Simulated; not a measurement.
**Ge started on an O site in orthorhombic Pca2_1 HfO2, 96 atoms, charge −2**

How does the host give way around this defect, and what happens to the levels at the gap? The levels of theory are PBEsol, HSE06 and r²SCAN.

Method: density functional theory, PAW datasets, plane waves.

### Step 1. The starting cell

96 atoms (32 Hf, 63 O, 1 Ge); a = 10.457 Å, b = 10.035 Å, c = 10.083 Å, α = 90.00°, β = 90.00°, γ = 90.00°. All atoms were shaken off their sites by about 0.02 Å along each axis. Defect site 1: (0.617, 0.270, 0.500).

Plan of the steps: (2) PBEsol relaxation at the single k point (¼, ¼, ¼), on 1 × NVIDIA GB200 with 8 threads of Arm Neoverse-V2; (3) HSE06 single point at the single k point (¼, ¼, ¼), on 1 × NVIDIA GB200 with 8 threads of Arm Neoverse-V2; (4) r²SCAN single point at the single k point (¼, ¼, ¼), on 1 × NVIDIA GB200 with 8 threads of Arm Neoverse-V2.

### Step 2. Relaxing the atoms with PBEsol

Contents of in.yaml:

```yaml
crystal:
  lattice:
    - [10.456577, 0.000000, 0.000000]
    - [0.000000, 10.034553, 0.000000]
    - [0.000000, 0.000000, 10.083143]
  atoms:
    - { symbol: Hf, position: [0.013992, 0.133989, 0.124233] }
    - { symbol: Hf, position: [0.018036, 0.134517, 0.624220] }
    - { symbol: Hf, position: [0.017420, 0.632523, 0.125558] }
    - { symbol: Hf, position: [0.017237, 0.631085, 0.628135] }
    - { symbol: Hf, position: [0.517804, 0.128894, 0.122790] }
    - { symbol: Hf, position: [0.516129, 0.135168, 0.622946] }
    - { symbol: Hf, position: [0.516406, 0.633531, 0.125071] }
    - { symbol: Hf, position: [0.512325, 0.632003, 0.621866] }
    - { symbol: Hf, position: [0.484718, 0.366501, 0.370633] }
    - { symbol: Hf, position: [0.481482, 0.364375, 0.872428] }
    - { symbol: Hf, position: [0.485566, 0.863721, 0.374192] }
    - { symbol: Hf, position: [0.484452, 0.863139, 0.876192] }
    - { symbol: Hf, position: [0.981827, 0.365452, 0.369857] }
    - { symbol: Hf, position: [0.981013, 0.366605, 0.873900] }
    - { symbol: Hf, position: [0.982173, 0.866245, 0.373981] }
    - { symbol: Hf, position: [0.983452, 0.864570, 0.872615] }
    - { symbol: Hf, position: [0.269100, 0.369033, 0.122500] }
    - { symbol: Hf, position: [0.268376, 0.365525, 0.625606] }
    - { symbol: Hf, position: [0.265907, 0.865815, 0.124190] }
    - { symbol: Hf, position: [0.267940, 0.866461, 0.624174] }
    - { symbol: Hf, position: [0.767162, 0.367363, 0.124463] }
    - { symbol: Hf, position: [0.767430, 0.366423, 0.621374] }
    - { symbol: Hf, position: [0.764879, 0.864350, 0.122711] }
    - { symbol: Hf, position: [0.767884, 0.862917, 0.622189] }
    - { symbol: Hf, position: [0.231453, 0.133789, 0.376128] }
    - { symbol: Hf, position: [0.234319, 0.135033, 0.872668] }
    - { symbol: Hf, position: [0.233747, 0.636424, 0.376161] }
    - { symbol: Hf, position: [0.232619, 0.629746, 0.869417] }
    - { symbol: Hf, position: [0.732483, 0.133638, 0.372072] }
    - { symbol: Hf, position: [0.735713, 0.134770, 0.872868] }
    - { symbol: Hf, position: [0.733808, 0.632182, 0.372890] }
    - { symbol: Hf, position: [0.730799, 0.634254, 0.872001] }
    - { symbol: O, position: [0.184094, 0.034467, 0.053612] }
    - { symbol: O, position: [0.182791, 0.032749, 0.556290] }
    - { symbol: O, position: [0.182525, 0.541237, 0.054092] }
    - { symbol: O, position: [0.186204, 0.538496, 0.558596] }
    - { symbol: O, position: [0.683780, 0.034918, 0.059053] }
    - { symbol: O, position: [0.682615, 0.034955, 0.554626] }
    - { symbol: O, position: [0.685107, 0.539906, 0.054473] }
    - { symbol: O, position: [0.683041, 0.535203, 0.559729] }
    - { symbol: O, position: [0.313432, 0.464791, 0.304924] }
    - { symbol: O, position: [0.316249, 0.463308, 0.806970] }
    - { symbol: O, position: [0.313138, 0.962932, 0.305057] }
    - { symbol: O, position: [0.316824, 0.961143, 0.808312] }
    - { symbol: O, position: [0.817229, 0.465711, 0.306710] }
    - { symbol: O, position: [0.816292, 0.463034, 0.805960] }
    - { symbol: O, position: [0.811959, 0.962572, 0.308616] }
    - { symbol: O, position: [0.815862, 0.968332, 0.807045] }
    - { symbol: O, position: [0.434381, 0.464017, 0.055771] }
    - { symbol: O, position: [0.433368, 0.462795, 0.556275] }
    - { symbol: O, position: [0.433742, 0.964799, 0.054301] }
    - { symbol: O, position: [0.436244, 0.962750, 0.553078] }
    - { symbol: O, position: [0.933421, 0.460529, 0.055490] }
    - { symbol: O, position: [0.932545, 0.467352, 0.554138] }
    - { symbol: O, position: [0.930396, 0.965184, 0.055372] }
    - { symbol: O, position: [0.934641, 0.961882, 0.555095] }
    - { symbol: O, position: [0.065540, 0.034313, 0.304807] }
    - { symbol: O, position: [0.068751, 0.035421, 0.806071] }
    - { symbol: O, position: [0.067180, 0.537767, 0.304783] }
    - { symbol: O, position: [0.067462, 0.535682, 0.805516] }
    - { symbol: O, position: [0.564306, 0.035883, 0.304570] }
    - { symbol: O, position: [0.565653, 0.035078, 0.807328] }
    - { symbol: O, position: [0.563253, 0.536909, 0.304201] }
    - { symbol: O, position: [0.565397, 0.538849, 0.803720] }
    - { symbol: O, position: [0.379398, 0.225054, 0.247689] }
    - { symbol: O, position: [0.382408, 0.227182, 0.751357] }
    - { symbol: O, position: [0.382971, 0.729817, 0.251846] }
    - { symbol: O, position: [0.382125, 0.727649, 0.749444] }
    - { symbol: O, position: [0.881997, 0.230184, 0.249079] }
    - { symbol: O, position: [0.883804, 0.226495, 0.750662] }
    - { symbol: O, position: [0.879252, 0.728841, 0.248909] }
    - { symbol: O, position: [0.887389, 0.728145, 0.748554] }
    - { symbol: O, position: [0.134313, 0.271117, 0.248028] }
    - { symbol: O, position: [0.132420, 0.271145, 0.747847] }
    - { symbol: O, position: [0.132891, 0.768881, 0.250370] }
    - { symbol: O, position: [0.133481, 0.769031, 0.748538] }
    - { symbol: O, position: [0.633352, 0.266320, 0.252162] }
    - { symbol: O, position: [0.635095, 0.268963, 0.749535] }
    - { symbol: O, position: [0.632960, 0.770831, 0.245084] }
    - { symbol: O, position: [0.634666, 0.769866, 0.751893] }
    - { symbol: O, position: [0.116724, 0.271432, 0.502257] }
    - { symbol: O, position: [0.118995, 0.267774, 0.001055] }
    - { symbol: O, position: [0.115843, 0.769905, 0.501297] }
    - { symbol: O, position: [0.118270, 0.766710, 0.998508] }
    - { symbol: O, position: [0.619524, 0.269130, 0.000351] }
    - { symbol: O, position: [0.615620, 0.767792, 0.500743] }
    - { symbol: O, position: [0.617969, 0.773216, 0.995000] }
    - { symbol: O, position: [0.367695, 0.229731, 0.504594] }
    - { symbol: O, position: [0.369605, 0.228855, 0.998254] }
    - { symbol: O, position: [0.368910, 0.729665, 0.499289] }
    - { symbol: O, position: [0.365400, 0.728071, 0.001610] }
    - { symbol: O, position: [0.867839, 0.229216, 0.501533] }
    - { symbol: O, position: [0.861235, 0.229866, 0.997013] }
    - { symbol: O, position: [0.869978, 0.728175, 0.500661] }
    - { symbol: O, position: [0.866912, 0.731934, 0.997268] }
    - { symbol: Ge, position: [0.618594, 0.271550, 0.502076] }
  symmetry: { detect: false }
kpoints:
  mp_grid: { grid: [1, 1, 1], shift: [0.25, 0.25, 0.25] }
hamiltonian:
  xc: pbesol
total_charge: -2
scf:
  occupations: { method: fermi_dirac, width: 0.01 }
relax:
  f_tol: 0.03
  max_steps: 80
  escape_saddle: false
  adjacent_minimum: "off"
output:
  forces: true
  eigenvalues: true
  populations: true
  charged_corrections: { epsilon: 28 }
```

Started as:

```console
$ dft run in.yaml --threads 8 --pin off --max-ram 118750MiB --runs-dir r --events-out ev --progress --plain --backend cuda --devices 0, --max-vram 170GiB
```

The log of this run was not kept. Its report gave:

```csv
item,value
plane waves,20751
k points,1
bands,736
electrons,1226
SCF iterations of the last step,7
free energy (eV),-538854.4337
E at zero smearing (eV),-538854.4337
Fermi energy (eV),18.544
largest force (eV/Å),0.018 on atom 8
monopole term (eV),0.286
```

It took 20 s on 1 × NVIDIA GB200 with 8 threads of Arm Neoverse-V2, shared host; peak host memory 2.1 GiB.

Recorded steps of the relaxation:

```csv
accepted step,energy change (eV),largest force component (eV/Å),SCF cycles
1,0.000,4.949,8
2,-3.973,1.343,7
3,-4.824,0.686,6
4,-5.083,0.340,7
5,-5.138,0.120,9
6,-5.150,0.122,7
7,-5.167,0.145,7
8,-5.196,0.226,6
9,-5.237,0.270,5
10,-5.290,0.196,9
11,-5.302,0.242,6
12,-5.315,0.163,9
13,-5.321,0.163,5
14,-5.323,0.038,5
15,-5.324,0.018,7
```

Largest shifts, less the median shift:

```csv
atom,shift (Å),dx,dy,dz
O50,0.880,-0.461,0.464,-0.589
Ge96,0.845,-0.377,0.623,0.429
O40,0.497,0.286,0.313,0.260
Hf9,0.386,-0.207,0.090,-0.314
O88,0.381,-0.193,0.176,-0.276
O41,0.364,-0.109,0.077,-0.338
Hf22,0.362,0.264,0.083,0.233
Hf6,0.350,0.008,-0.240,0.255
```

The shell about the placed atom Ge96 (Å):

```csv
atom,before (Å),after (Å),own shift (Å)
Hf9,2.150,2.443,0.379
Hf22,2.185,2.451,0.366
O78,2.501,2.511,0.306
Hf6,2.123,2.558,0.358
O88,2.657,2.677,0.372
O50,2.781,2.721,0.870
O40,2.791,2.722,0.497
Hf29,2.248,2.933,0.160
```

At the single k point (¼, ¼, ¼) the filled levels end at 17.764 eV and the empty ones begin at 19.323 eV, a spacing of 1.56 eV.

### Step 3. Single point with HSE06

Contents of in.yaml:

```yaml
crystal:
  lattice:
    - [10.456577, 0.000000, 0.000000]
    - [0.000000, 10.034553, 0.000000]
    - [0.000000, 0.000000, 10.083143]
  atoms:
    - { symbol: Hf, position: [0.014389, 0.131925, 0.127038] }
    - { symbol: Hf, position: [0.016935, 0.133351, 0.623623] }
    - { symbol: Hf, position: [0.020748, 0.632780, 0.128475] }
    - { symbol: Hf, position: [0.014740, 0.638205, 0.621467] }
    - { symbol: Hf, position: [0.517334, 0.127203, 0.122031] }
    - { symbol: Hf, position: [0.517566, 0.110365, 0.648442] }
    - { symbol: Hf, position: [0.517162, 0.630076, 0.120249] }
    - { symbol: Hf, position: [0.519262, 0.608091, 0.624046] }
    - { symbol: Hf, position: [0.465648, 0.374594, 0.339755] }
    - { symbol: Hf, position: [0.491950, 0.356766, 0.863192] }
    - { symbol: Hf, position: [0.482194, 0.864861, 0.372502] }
    - { symbol: Hf, position: [0.482505, 0.854640, 0.873158] }
    - { symbol: Hf, position: [0.982147, 0.365577, 0.371899] }
    - { symbol: Hf, position: [0.992058, 0.370348, 0.883512] }
    - { symbol: Hf, position: [0.983653, 0.866828, 0.374960] }
    - { symbol: Hf, position: [0.985510, 0.863008, 0.875442] }
    - { symbol: Hf, position: [0.265108, 0.360055, 0.107206] }
    - { symbol: Hf, position: [0.270397, 0.364867, 0.616418] }
    - { symbol: Hf, position: [0.267028, 0.862243, 0.124927] }
    - { symbol: Hf, position: [0.264409, 0.868686, 0.620810] }
    - { symbol: Hf, position: [0.764043, 0.366180, 0.128775] }
    - { symbol: Hf, position: [0.793318, 0.373866, 0.644724] }
    - { symbol: Hf, position: [0.767675, 0.863246, 0.131352] }
    - { symbol: Hf, position: [0.764754, 0.858487, 0.624577] }
    - { symbol: Hf, position: [0.231463, 0.134065, 0.367480] }
    - { symbol: Hf, position: [0.233453, 0.128545, 0.869565] }
    - { symbol: Hf, position: [0.241260, 0.623420, 0.386690] }
    - { symbol: Hf, position: [0.235169, 0.630162, 0.865134] }
    - { symbol: Hf, position: [0.725563, 0.138467, 0.385385] }
    - { symbol: Hf, position: [0.744925, 0.125959, 0.887253] }
    - { symbol: Hf, position: [0.732674, 0.631361, 0.380727] }
    - { symbol: Hf, position: [0.734179, 0.637104, 0.876091] }
    - { symbol: O, position: [0.183364, 0.031596, 0.054893] }
    - { symbol: O, position: [0.182823, 0.037304, 0.551109] }
    - { symbol: O, position: [0.177483, 0.525251, 0.035698] }
    - { symbol: O, position: [0.173026, 0.533833, 0.561103] }
    - { symbol: O, position: [0.688559, 0.033821, 0.065240] }
    - { symbol: O, position: [0.681339, 0.027278, 0.558154] }
    - { symbol: O, position: [0.687790, 0.537042, 0.057255] }
    - { symbol: O, position: [0.711049, 0.565512, 0.585731] }
    - { symbol: O, position: [0.303656, 0.471660, 0.271597] }
    - { symbol: O, position: [0.327744, 0.465355, 0.790454] }
    - { symbol: O, position: [0.314618, 0.964296, 0.300682] }
    - { symbol: O, position: [0.322393, 0.960824, 0.801539] }
    - { symbol: O, position: [0.813351, 0.464504, 0.307976] }
    - { symbol: O, position: [0.821894, 0.464505, 0.828227] }
    - { symbol: O, position: [0.814485, 0.966654, 0.310507] }
    - { symbol: O, position: [0.819393, 0.960220, 0.803317] }
    - { symbol: O, position: [0.435828, 0.459882, 0.046503] }
    - { symbol: O, position: [0.389974, 0.508168, 0.498085] }
    - { symbol: O, position: [0.434560, 0.957998, 0.054444] }
    - { symbol: O, position: [0.428613, 0.970211, 0.547977] }
    - { symbol: O, position: [0.938456, 0.459560, 0.068184] }
    - { symbol: O, position: [0.936874, 0.470260, 0.546844] }
    - { symbol: O, position: [0.933527, 0.963920, 0.053014] }
    - { symbol: O, position: [0.934064, 0.962718, 0.557800] }
    - { symbol: O, position: [0.062498, 0.036054, 0.303960] }
    - { symbol: O, position: [0.069964, 0.029558, 0.802280] }
    - { symbol: O, position: [0.065636, 0.536146, 0.308143] }
    - { symbol: O, position: [0.066400, 0.535434, 0.799903] }
    - { symbol: O, position: [0.564908, 0.035597, 0.304260] }
    - { symbol: O, position: [0.571816, 0.028540, 0.826183] }
    - { symbol: O, position: [0.569008, 0.537905, 0.295540] }
    - { symbol: O, position: [0.568913, 0.537406, 0.815197] }
    - { symbol: O, position: [0.373295, 0.221494, 0.232056] }
    - { symbol: O, position: [0.376823, 0.218747, 0.744335] }
    - { symbol: O, position: [0.387816, 0.729358, 0.246222] }
    - { symbol: O, position: [0.383990, 0.723751, 0.741294] }
    - { symbol: O, position: [0.878369, 0.227807, 0.255758] }
    - { symbol: O, position: [0.897033, 0.228852, 0.762752] }
    - { symbol: O, position: [0.884225, 0.729266, 0.252030] }
    - { symbol: O, position: [0.883459, 0.727981, 0.752165] }
    - { symbol: O, position: [0.129814, 0.271667, 0.244388] }
    - { symbol: O, position: [0.138437, 0.270761, 0.748089] }
    - { symbol: O, position: [0.135564, 0.767465, 0.250496] }
    - { symbol: O, position: [0.133448, 0.769955, 0.749117] }
    - { symbol: O, position: [0.627687, 0.269902, 0.253859] }
    - { symbol: O, position: [0.650934, 0.255128, 0.770964] }
    - { symbol: O, position: [0.635742, 0.769966, 0.253212] }
    - { symbol: O, position: [0.630447, 0.771798, 0.752115] }
    - { symbol: O, position: [0.110703, 0.269974, 0.497937] }
    - { symbol: O, position: [0.118099, 0.259610, 0.996837] }
    - { symbol: O, position: [0.114621, 0.770115, 0.500073] }
    - { symbol: O, position: [0.119956, 0.766087, 0.998932] }
    - { symbol: O, position: [0.617884, 0.268627, 0.007411] }
    - { symbol: O, position: [0.607422, 0.762189, 0.500791] }
    - { symbol: O, position: [0.619402, 0.770085, 0.002476] }
    - { symbol: O, position: [0.349877, 0.246450, 0.477406] }
    - { symbol: O, position: [0.371064, 0.226111, 0.986820] }
    - { symbol: O, position: [0.357284, 0.749265, 0.492917] }
    - { symbol: O, position: [0.366376, 0.723961, 0.995413] }
    - { symbol: O, position: [0.867971, 0.227780, 0.509389] }
    - { symbol: O, position: [0.869821, 0.231148, 0.008662] }
    - { symbol: O, position: [0.868530, 0.735152, 0.496552] }
    - { symbol: O, position: [0.870142, 0.728009, 0.003083] }
    - { symbol: Ge, position: [0.583254, 0.332743, 0.544863] }
  symmetry: { detect: false }
kpoints:
  mp_grid: { grid: [1, 1, 1], shift: [0.25, 0.25, 0.25] }
hamiltonian:
  xc: hse06
total_charge: -2
scf:
  occupations: { method: fermi_dirac, width: 0.01 }
output:
  forces: true
  eigenvalues: true
  populations: true
  charged_corrections: { epsilon: 28 }
  eigenstates: { kpoints: [[0.25, 0.25, 0.25]], e_range: [-6.0, 6.0], localisation: true }
```

Started as:

```console
$ dft run in.yaml --threads 8 --pin off --max-ram 118750MiB --runs-dir r --events-out ev --progress --plain --backend cuda --devices 0, --max-vram 170GiB
```

The log of this run was not kept. Its report gave:

```csv
item,value
plane waves,20751
k points,1
bands,736
electrons,1226
SCF iterations,27
outer exchange loops,3
free energy (eV),-543258.7250
E at zero smearing (eV),-543258.7250
Fermi energy (eV),18.789
largest force (eV/Å),0.261 on atom 22
monopole term (eV),0.286
```

Wall time 53 s (1 × NVIDIA GB200 with 8 threads of Arm Neoverse-V2, shared host); peak host memory 5 GiB.

Spacing of the frontier levels at the single k point (¼, ¼, ¼): 2.50 eV (17.538 to 20.040 eV).

Frontier states and how far they spread:

```csv
level (eV),spin,filling,atoms sharing it,main element,its share,largest atom
-0.10,both,2.00,5.5,Ge,0.38,Ge96 (0.38)
0.00,both,2.00,5.5,Ge,0.36,Ge96 (0.36)
2.50,both,0.00,29.9,Hf,0.60,–
2.65,both,0.00,39.3,Hf,0.60,–
2.76,both,0.00,54.1,Hf,0.60,–
2.85,both,0.00,46.2,Hf,0.59,–
2.92,both,0.00,60.1,Hf,0.61,–
2.95,both,0.00,50.3,Hf,0.61,–
```


### Step 4. r²SCAN on the same atoms

Edit in.yaml of step 3 so:

```diff
@@ -106,3 +106,3 @@
 hamiltonian:
-  xc: hse06
+  xc: r2scan
 total_charge: -2
```

Started as:

```console
$ dft run in.yaml --threads 8 --pin off --max-ram 118750MiB --runs-dir r --events-out ev --progress --plain --backend cuda --devices 0, --max-vram 170GiB
```

Only the run's report was kept, not its log:

```csv
item,value
plane waves,26847
k points,1
bands,736
electrons,1226
SCF iterations,11
free energy (eV),-543731.3778
E at zero smearing (eV),-543731.3778
Fermi energy (eV),18.730
largest force (eV/Å),0.279 on atom 22
monopole term (eV),0.286
```

Run time: 5.2 s. Hardware: 1 × NVIDIA GB200 with 8 threads of Arm Neoverse-V2, shared host; peak host memory 3.7 GiB.

At the single k point (¼, ¼, ¼) the filled levels end at 17.789 eV and the empty ones begin at 19.671 eV, a spacing of 1.88 eV.

The states next to the gap (eigenstates.tsv), from the top filled level:

```csv
level (eV),spin,filling,atoms sharing it,main element,its share,largest atom
-0.12,both,2.00,5.7,Ge,0.37,Ge96 (0.37)
0.00,both,2.00,5.8,Hf,0.36,Ge96 (0.35)
1.88,both,0.00,32.7,Hf,0.61,–
2.01,both,0.00,42.0,Hf,0.61,–
2.09,both,0.00,53.0,Hf,0.62,–
2.18,both,0.00,46.5,Hf,0.61,–
2.23,both,0.00,55.8,Hf,0.63,–
2.27,both,0.00,47.4,Hf,0.62,–
```

The largest force by r²SCAN is 0.28 eV/Å, on Hf22: the geometry is not this level's minimum.

### Step 5. Results

```
             level         time  top filled to lowest empty (eV)
PBEsol, relaxation   20 s (GPU)                             1.56
             HSE06   53 s (GPU)                             2.50
            r²SCAN  5.2 s (GPU)                             1.88
```

```
     quantity                              value
   relaxation  15 recorded steps, 5.32 eV gained
largest shift                       0.88 Å (O50)
```

**In words.** Relaxation gains 5.32 eV, with shifts up to 0.88 Å (O50). At the same k points, PBEsol gives a spacing 0.94 eV smaller and r²SCAN gives a spacing 0.62 eV smaller than the 2.50 eV of HSE06. In a defect cell this spacing can involve defect levels, so it need not be the gap. Exact exchange costs time: HSE06 ran about 10 times as long as r²SCAN on the same kind of device.
